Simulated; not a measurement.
# BaSr: what a guessed cell relaxes into

Aim: relax a trial structure of BaSr and see where it ends.

Method: DFT PBE, scalar-relativistic, plane waves, PAW.

1 further run of the same task is left out (it didn't finish).

## Step 1: Starting point

It takes space group P3m1 (No. 156, trigonal). Conventional cell: a = 6.478 Å, b = 6.478 Å, c = 17.000 Å, α = 90.00°, β = 90.00°, γ = 120.00°. Around Ba (site symmetry 3m) lie 3 Sr at 4.39 Å. Around Sr (site symmetry 3m) lie 3 Ba at 4.39 Å.

Coordinates:

```
Ba Sr
1.0
     6.47779    0.00000    0.00000
    -3.23889    5.60993    0.00000
     0.00000    0.00000   17.00000
Ba Sr
1 1
Direct
  0.66667 0.33333 0.56787
  0.33333 0.66667 0.43213
```

Recipe of the guess: Janus sheet modelled on a layer of P. Its size is a rough estimate.

It is a sheet, periodic along a and b, with vacuum along c; volumes and pressures of the box carry no meaning, and space groups named for it are those of the box.

## Step 2: The guess as it stands, on a coarse mesh

File input.yaml:

```yaml
crystal:
  lattice:
    - [6.47778766, 0.0, 0.0]
    - [-3.23889383, 5.60992984, 0.0]
    - [0.0, 0.0, 17.0]
  atoms:
    - { symbol: Ba, position: [0.66666667, 0.33333333, 0.56786639] }
    - { symbol: Sr, position: [0.33333333, 0.66666667, 0.43213361] }
  periodic: [true, true, false]
basis:
  ecutwfc: 420
kpoints:
  mp_grid: { grid: [3, 3, 1] }
hamiltonian:
  xc: pbe
scf:
  occupations: { method: gaussian, width: 0.1 }
  lower_state_search: "off"
output:
  forces: true
  stress: true
  eigenvalues: true
```

Launch:

```sh
$ dft run input.yaml --threads 1 --pin off --max-ram 2560MiB --backend cpu --events-out ev --progress --plain --runs-dir out
```

The program printed, cut to the lines that bear on the results:

```text
Warning: crystal.periodic: the lattice vector that does not repeat stood 0.000° off the slab's normal, 17.000 Å along it as the deck builds it. The run solves the slab on a vector along the normal, 28.415 Å long, with every atom where it was (on the deck's vector they left 14.69 Å outside [...]
Warning: the atoms were moved onto the symmetric positions of the space group found under crystal.symmetry.tolerance 1.0e-5 (fractional; no operation is sought that the atoms, as they stand in a round, miss by more than twice it, and no atom is moved by as much as it), and the run uses [...]
Warning: RAYON_NUM_THREADS=1 ignored (pool sized by the plan → 1); use --threads N
[...]
Pseudopotentials: kind: paw
Pseudopotential: Ba, paw, valence charge 10, recommended cutoff 420 eV (normal), Ba.paw
Pseudopotential: Sr, paw, valence charge 10, recommended cutoff 420 eV (normal), Sr.paw
Functional definition: PBE
[...]
Crystal: 2 atoms, lattice volume = 1032.596 Å³
[...]
Space group: P3m1 (ITA 156), of the structure as read, at distance tolerance 1.0e-4 Å
k-points: 3 of 9 (time reversal used)
[...]
SCF iter   1: F=—  HF=-9491.583821 eV  |F-HF|=—  |Δ(HF+E_count)|=         —  Δρ=8.26e-4  dr2=6.15e-2  ethr=1.77e-3  ⟨swp⟩=14.7  Hψ=536  notcnv=0
[...]
SCF iter   8: F=-9491.591590 eV  HF=-9491.591590 eV  |F-HF|=9.29e-9  |Δ(HF+E_count)|=   9.80e-8  Δρ=1.06e-6  dr2=6.12e-8  ethr=5.00e-10  ⟨swp⟩=11.7  Hψ=331  notcnv=0
[...]
SCF converged after 8 iterations
Free energy (F): -9491.591590 eV
[...]
E sigma→0 (E₀):  -9491.581839 eV
Entropy (-TS):   -0.019502 eV (-9.751 meV/atom)
Fermi energy:    -2.566491 eV
[...]
--- Forces (eV/Å), atoms counted from 1 ---
  atom   1  Ba     0.00000000     0.00000000     0.10049786
  atom   2  Sr     0.00000000    -0.00000000    -0.10047861
[...]
--- 2D stress c σ (N/m, compression-positive) ---
       -0.572008       0.000000       0.000000
        0.000000      -0.572008       0.000000
        0.000000       0.000000       0.000000
  P = ½ c Tr σ = -0.5720 N/m
--- Band table (eV) ---
  k-point 0: bands = ["-40.2527", "-32.6172", "-22.2192", "-22.1798", "-22.1798", "-17.7703", "-17.7101", "-17.7101", "-4.5574", "-2.8236", "-1.9872", "-1.9872", "-1.8006", "-1.7806"]
[...]
```

Wall time 21 s (1 thread of Intel Xeon at 2.50GHz (Skylake/Cascade Lake), shared host); peak memory 0.73 GiB.

Read-out: largest force 0.10 eV/Å, gap on this mesh 0.17 eV. A guess like this is first relaxed loosely on the coarse mesh.

[end of part 1 of 3]
